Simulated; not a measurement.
# Au₂S: a line through an energy map

The task here is to estimate one member of a computed series from the others.

Method: DFT PBE, scalar-relativistic, plane waves, PAW.

71 further runs of the same task are left out: 71 set aside as unsound or not needed.

### The system as given

Symmetry: Pn-3m, No. 224, cubic system. Conventional cell: a = 5.332 Å, b = 5.332 Å, c = 5.332 Å, α = 90.00°, β = 90.00°, γ = 90.00°. S (site symmetry -43m) has 4 Au at 2.31 Å as nearest neighbours. Au (site symmetry -3m) has 2 S at 2.31 Å as nearest neighbours.

As a file:

```cif
data_structure
_symmetry_space_group_name_H-M 'Pn-3m:1'
_symmetry_Int_Tables_number 224
_cell_length_a 5.3322
_cell_length_b 5.3322
_cell_length_c 5.3322
_cell_angle_alpha 90.000
_cell_angle_beta 90.000
_cell_angle_gamma 90.000
_cell_volume 151.61
loop_
_atom_site_label
_atom_site_type_symbol
_atom_site_symmetry_multiplicity
_atom_site_Wyckoff_symbol
_atom_site_fract_x
_atom_site_fract_y
_atom_site_fract_z
_atom_site_occupancy
S1 S 2 a 0.00000 0.00000 0.00000 1
Au1 Au 4 b 0.25000 0.25000 0.25000 1
```

It is the result of an earlier relaxation at this level (volume 25.27 Å³/atom; gap on the mesh: 1.96 eV).

### What is varied

The energy is mapped over volume and the cell's shape.

The axes are (1) volume per atom: 11 values from 21.23 to 29.31 Å³; (2) c/a of the conventional cell: 11 values from 0.886 to 1.128.

Nothing else is relaxed (symmetry fixes all fractional coordinates). Energies count from the relaxed crystal. Points are written as (first, second).

The first run:

Contents of input.yaml:

```yaml
crystal:
  lattice:
    - [5.1127027146, 0.0, 0.0]
    - [0.0, 5.1127027146, 0.0]
    - [0.0, 0.0, 4.8718944167]
  atoms:
    - { symbol: S, position: [0.0, 0.0, 0.0] }
    - { symbol: S, position: [0.5, 0.5, 0.5] }
    - { symbol: Au, position: [0.25, 0.25, 0.25] }
    - { symbol: Au, position: [0.25, 0.75, 0.75] }
    - { symbol: Au, position: [0.75, 0.75, 0.25] }
    - { symbol: Au, position: [0.75, 0.25, 0.75] }
basis:
  ecutwfc: 280.0
kpoints:
  mp_grid: { grid: [6, 6, 6] }
hamiltonian:
  xc: pbe
scf:
  occupations: { method: gaussian, width: 0.05 }
output:
  forces: true
  stress: true
  eigenvalues: true
```

On the command line:

```sh
$ dft run input.yaml --threads 2 --pin off --max-ram 4096MiB --backend cpu --events-out ev --progress --plain --runs-dir out
```

Steps of the session up to this table: Grid point (21.23 Å³, 0.953); Point (22.84 Å³, 0.953); The run at (23.65 Å³, 0.953); The run at (24.46 Å³, 0.953); The run at (25.27 Å³, 0.953); Point (26.08 Å³, 0.953); Grid point (26.89 Å³, 0.953); Point (27.69 Å³, 0.953); The run at (28.50 Å³, 0.953); Grid point (29.31 Å³, 0.953).

One table of the session follows, with a row left open; its other results are not shown here.

```
volume per atom (Å³)  energy (meV/atom)  slope (meV/atom per Å³)  pressure (GPa)  band gap on the k-mesh (eV)
               21.23                199                     −117            18.7                         1.14
               22.03                117                      −83            13.3                         1.36
               22.84                 62                      −56             8.9                         1.55
               23.65                 25                      −33             5.3                         1.73
               24.46                  7                      −15             2.4                         1.90
               25.27               −0.6                        0            −0.1                         1.80
               26.08                  6                       13            −2.0                         1.64
               26.89                  ?                        ?               ?                            ?
               27.69                 41                       31            −4.9                         1.37
               28.50                 69                       37            −5.9                         1.25
               29.31                100                       42            −6.8                         1.14
```

**Question.** Estimate the row for volume per atom (Å³) = 26.89.

Worked estimate for «energy (meV/atom)». A straight line through the neighbours (26.08, 6) and (27.69, 41) gives 6 + (41 − 6) × (26.89 − 26.08) / (27.69 − 26.08) = 24; a parabola fitted to 4 rows on both sides gives 20.

As computed: energy (meV/atom): 21; slope (meV/atom per Å³): 23; pressure (GPa): −3.6; band gap on the k-mesh (eV): 1.49. In «energy (meV/atom)» the line misses by +3 and the parabola by -1.

Energies count from the relaxed crystal. Rows without a step come from runs not printed here or follow by symmetry. Slopes come from the forces (and the stress, where the cell changes), not from differences of energies.

**Reading.** The lowest point of the line is at 25.27 Å³, −0.6 meV/atom from the zero. The highest point computed, at 21.23 Å³, lies 199 meV/atom above the lowest. This is one cut through a surface in two coordinates; the map's lowest point lies off it. The cutoff or the k-mesh is coarse on purpose, so the map is rough. These runs have no spin-orbit coupling; with Au it would split and shift bands. The settings are coarse, so take the values as rough.

Limits of these values: Warnings in the runs' records: cutoff below recommended.

Time and hardware: 12 timed runs behind this (inputs of 6 atoms) needed 3.2 s to 7.1 min of wall time each (median 3.9 s), on 2 threads of Arm Neoverse V2. Of these: PBE single point (10 runs), 3.2 to 4.4 s each; PBE cell relaxation, 15 s. The times give a sense of scale, and aren't a controlled comparison. The hosts were shared, so the times are rough. The program was a development build.
